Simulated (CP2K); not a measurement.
# CH4BClF− (SMILES C[BH-](F)Cl) at PM6

Aim: the vertical singlet–triplet gap of CH4BClF− at PM6, from 2 runs. The job is set up through an ASE script.

The calculation is run with CP2K 2026.2.

4 further runs of the same task are left out: 4 set aside as unsound or not needed.

## Step 1: The system as given

The species is CH4BClF− (8 atoms), meant as a singlet with charge -1. As SMILES, `C[BH-](F)Cl`. The shape is that of a GFN2-xTB optimisation.

Bond lengths: C1–B2 1.631 Å, B2–F3 1.409 Å, B2–Cl4 1.912 Å, C1–H5 1.090 Å, C1–H6 1.090 Å, C1–H7 1.091 Å, B2–H8 1.208 Å. Some angles: C1–B2–F3 111.2°, C1–B2–Cl4 107.7°, F3–B2–Cl4 107.0°, C1–B2–H8 114.9°, F3–B2–H8 109.6°, Cl4–B2–H8 105.9°, B2–C1–H5 111.6°, B2–C1–H6 111.8°, B2–C1–H7 110.5°, H5–C1–H6 107.6°.

## Step 2: Energy and gradient at PM6

molecule.xyz reads:

```xyz
8

C     -0.132190     0.845100     0.168630
B      0.277100    -0.694590    -0.179630
F      0.939260    -1.304560     0.904170
Cl    -1.338610    -1.674590    -0.469040
H     -0.685960     1.307690    -0.648810
H     -0.753020     0.906340     1.062640
H      0.760710     1.447110     0.346500
H      0.932710    -0.832510    -1.184460
```

job.py reads:

```python
import numpy as np
from ase.io import read
from ase.calculators.cp2k import CP2K

atoms = read("molecule.xyz")
atoms.set_cell([18.3, 19.1, 18.2])
atoms.center()
template = """
&FORCE_EVAL
  METHOD QS
  &DFT
    CHARGE -1
    # Quickstep
    &QS
      METHOD PM6
      EPS_DEFAULT 1.0E-10
      &SE
        &COULOMB
          CUTOFF [angstrom] 50
          RC_RANGE [angstrom] 0
        &END COULOMB
        &EXCHANGE
          CUTOFF [angstrom] 50
          RC_RANGE [angstrom] 0
        &END EXCHANGE
      &END SE
    &END QS
    &POISSON
      PERIODIC NONE
      POISSON_SOLVER ANALYTIC
    &END POISSON
    &SCF
      SCF_GUESS ATOMIC
      EPS_SCF 1.0E-06
      MAX_SCF 150
      ADDED_MOS 2
      &DIAGONALIZATION
        ALGORITHM STANDARD
      &END DIAGONALIZATION
      &MIXING
        METHOD DIRECT_P_MIXING
        ALPHA 0.4
      &END MIXING
    &END SCF
    # extra output
    &PRINT
      &MOMENTS
        PERIODIC F
        REFERENCE COM
        MAX_MOMENT 1
      &END MOMENTS
      &MO ON
        ENERGIES T
        OCCUPATION_NUMBERS T
        NDIGITS 6
        &EACH
          QS_SCF 0
        &END EACH
        ADD_LAST NUMERIC
      &END MO
      &HIRSHFELD OFF
      &END HIRSHFELD
    &END PRINT
  &END DFT
  # structure
  &SUBSYS
  &END SUBSYS
&END FORCE_EVAL
"""
cp2k = CP2K(command="cp2k.psmp -s", label="qs", inp=template, basis_set=None, basis_set_file=None, potential_file=None, pseudo_potential=None, xc=None, cutoff=None, max_scf=None, charge=None, uks=False,
            force_eval_method=None, print_level="LOW", poisson_solver=None, stress_tensor=False)
atoms.calc = cp2k
print("E / eV:", round(atoms.get_potential_energy(), 6))
forces = atoms.get_forces()
print(np.array2string(forces, precision=5, suppress_small=True))
print("largest force / (eV/A): %.4f" % np.linalg.norm(forces, axis=1).max())
```

Started as:

```bash
$ OMP_NUM_THREADS=1 python job.py
```

The program printed:

```text
E / eV: -962.93977
[[-0.09215  0.27651  0.13834]
 [ 0.70718  0.46167 -0.10211]
 [-0.21393  0.08961 -0.07278]
 [-0.3553  -0.13032  0.0264 ]
 [ 0.06897 -0.29972  0.00472]
 [ 0.04167 -0.1911  -0.08601]
 [-0.00652 -0.24179 -0.05213]
 [-0.14992  0.03514  0.14357]]
largest force / (eV/A): 0.8507
```

qs.out, cut to the lines that bear on the results:

```text
CP2K| version string:                                       CP2K version 2026.2
[...]
 GLOBAL| Method name                                                        CP2K
[...]
 GLOBAL| Run type                                                   ENERGY_FORCE
[...]
 *** WARNING in qs_kind_types.F:2264 :: Information provided in the input ***
 *** file regarding BASIS for KIND <C> will be ignored!                   ***
 *** WARNING in qs_kind_types.F:2264 :: Information provided in the input ***
 *** file regarding BASIS for KIND <B> will be ignored!                   ***
 *** WARNING in qs_kind_types.F:2264 :: Information provided in the input ***
 *** file regarding BASIS for KIND <F> will be ignored!                   ***
 *** WARNING in qs_kind_types.F:2264 :: Information provided in the input ***
 *** file regarding BASIS for KIND <Cl> will be ignored!                  ***
 *** WARNING in qs_kind_types.F:2264 :: Information provided in the input ***
 *** file regarding BASIS for KIND <H> will be ignored!                   ***
[...]
                             - Atoms:                                          8
[...]
                             - Spherical basis functions:                     25
[...]
 Number of electrons:                                                         26
[...]
     1 P_Mix/Diag. 0.40E+00    0.0     0.70683860       -30.3688726055 -3.04E+01
[...]
    16 DIIS/Diag.  0.30E-06    0.0     0.00000089       -35.3873869521 -3.22E-11
  *** SCF run converged in    16 steps ***
  Core-core repulsion energy [eV]:                           1402.33577818439358
  Core Hamiltonian energy [eV]:                             -1598.97028464684786
  Two-electron integral energy [eV]:                        -1532.61052714193852
  Electronic energy [eV]:                                   -2365.27554821781723
  Total energy [eV]:                                         -962.93977003342343
  Atomic reference energy [eV]:                               955.20175433216480
  Heat of formation [kcal/mol]:                              -178.44289534085897
[...]
 SE_DIPOLE| Moment [Debye]          0.34745101      -1.36473464       0.05520931
 SE_DIPOLE| Derivative [a.u.]       0.00000000       0.00000000       0.00000000
 ENERGY| Total FORCE_EVAL ( QS ) energy [hartree]            -35.387386952077250
[...]
```

Run time: 1.8 s. Hardware: 1 thread of Intel Xeon Platinum 8259CL at 2.50GHz (Skylake/Cascade Lake), shared host; peak memory 0.19 GiB.

## Step 3: The triplet at the same level

molecule.xyz is that of step 2.

job.py, as its differences from that of step 2:

```diff
@@ -7,8 +7,9 @@
 atoms.center()
-template = """
+inp = """
 &FORCE_EVAL
-  METHOD QS
+  METHOD Quickstep
   &DFT
     CHARGE -1
-    # Quickstep
+    MULTIPLICITY 3
+    LSD T
     &QS
@@ -35,3 +36,3 @@
       MAX_SCF 150
-      ADDED_MOS 2
+      ADDED_MOS 8
       &DIAGONALIZATION
@@ -44,3 +45,2 @@
     &END SCF
-    # extra output
     &PRINT
@@ -64,3 +64,2 @@
   &END DFT
-  # structure
   &SUBSYS
@@ -69,3 +68,3 @@
 """
-cp2k = CP2K(command="cp2k.psmp -s", label="qs", inp=template, basis_set=None, basis_set_file=None, potential_file=None, pseudo_potential=None, xc=None, cutoff=None, max_scf=None, charge=None, uks=False,
+cp2k = CP2K(command="cp2k.psmp -s", label="mol", inp=inp, basis_set=None, basis_set_file=None, potential_file=None, pseudo_potential=None, xc=None, cutoff=None, max_scf=None, charge=None, uks=False,
             force_eval_method=None, print_level="LOW", poisson_solver=None, stress_tensor=False)
```

Started as:

```bash
$ OMP_NUM_THREADS=1 python job.py
```

The program printed:

```text
E / eV: -958.279094
[[ 0.69428  1.30944 -0.36304]
 [-2.2593  -1.08231  1.70132]
 [ 0.45281  0.26144 -0.26221]
 [ 0.58255  0.18551 -0.34134]
 [ 0.05096 -0.36753 -0.05182]
 [ 0.09122 -0.55976 -0.09379]
 [ 0.01646 -0.1163  -0.01429]
 [ 0.37102  0.36951 -0.57483]]
largest force / (eV/A): 3.0283
```

mol.out, cut to the lines that bear on the results:

```text
CP2K| version string:                                       CP2K version 2026.2
[...]
 GLOBAL| Method name                                                        CP2K
[...]
 GLOBAL| Run type                                                   ENERGY_FORCE
[...]
 *** WARNING in qs_kind_types.F:2264 :: Information provided in the input ***
 *** file regarding BASIS for KIND <C> will be ignored!                   ***
 *** WARNING in qs_kind_types.F:2264 :: Information provided in the input ***
 *** file regarding BASIS for KIND <B> will be ignored!                   ***
 *** WARNING in qs_kind_types.F:2264 :: Information provided in the input ***
 *** file regarding BASIS for KIND <F> will be ignored!                   ***
 *** WARNING in qs_kind_types.F:2264 :: Information provided in the input ***
 *** file regarding BASIS for KIND <Cl> will be ignored!                  ***
 *** WARNING in qs_kind_types.F:2264 :: Information provided in the input ***
 *** file regarding BASIS for KIND <H> will be ignored!                   ***
[...]
                             - Atoms:                                          8
[...]
                             - Spherical basis functions:                     25
[...]
 Number of electrons:                                                         14
[...]
     1 P_Mix/Diag. 0.40E+00    0.0     0.58637120       -30.3688726055 -3.04E+01
[...]
    40 DIIS/Diag.  0.28E-06    0.0     0.00000067       -35.2161102701 -3.51E-12
  *** SCF run converged in    40 steps ***
  Core-core repulsion energy [eV]:                           1402.33577818439358
  Core Hamiltonian energy [eV]:                             -1580.13661692651181
  Two-electron integral energy [eV]:                        -1560.95651150657113
  Electronic energy [eV]:                                   -2360.61487267979737
  Total energy [eV]:                                         -958.27909449540391
  Atomic reference energy [eV]:                               955.20175433216480
  Heat of formation [kcal/mol]:                               -70.96515565195644
[...]
 SE_DIPOLE| Moment [Debye]          1.28707337      -0.84547763       0.77388046
 SE_DIPOLE| Derivative [a.u.]       0.00000000       0.00000000       0.00000000
 ENERGY| Total FORCE_EVAL ( QS ) energy [hartree]            -35.216110270135047
[...]
```

It took 1.9 s on 1 thread of Intel Xeon Platinum 8259CL at 2.50GHz (Skylake/Cascade Lake), shared host; peak memory 0.19 GiB.

## Step 4: What came out

At PM6:

| quantity | value |
| --- | --- |
| singlet: total energy | -35.38739 Eh |
| singlet: HOMO energy | -4.65 eV |
| singlet: LUMO energy | 6.84 eV |
| singlet: HOMO–LUMO gap | 11.49 eV |
| singlet: heat of formation | -178.4 kcal/mol |
| triplet: total energy | -35.21611 Eh |
| triplet: HOMO energy (highest over α and β) | -0.08 eV |
| triplet: LUMO energy (lowest over α and β) | 2.12 eV |
| triplet: heat of formation | -71.0 kcal/mol |
| vertical energy of the triplet above the singlet | 4.661 eV |

At this shape the triplet lies 4.66 eV (450 kJ/mol) above the singlet. For an anion a state so high probably lies above electron detachment.
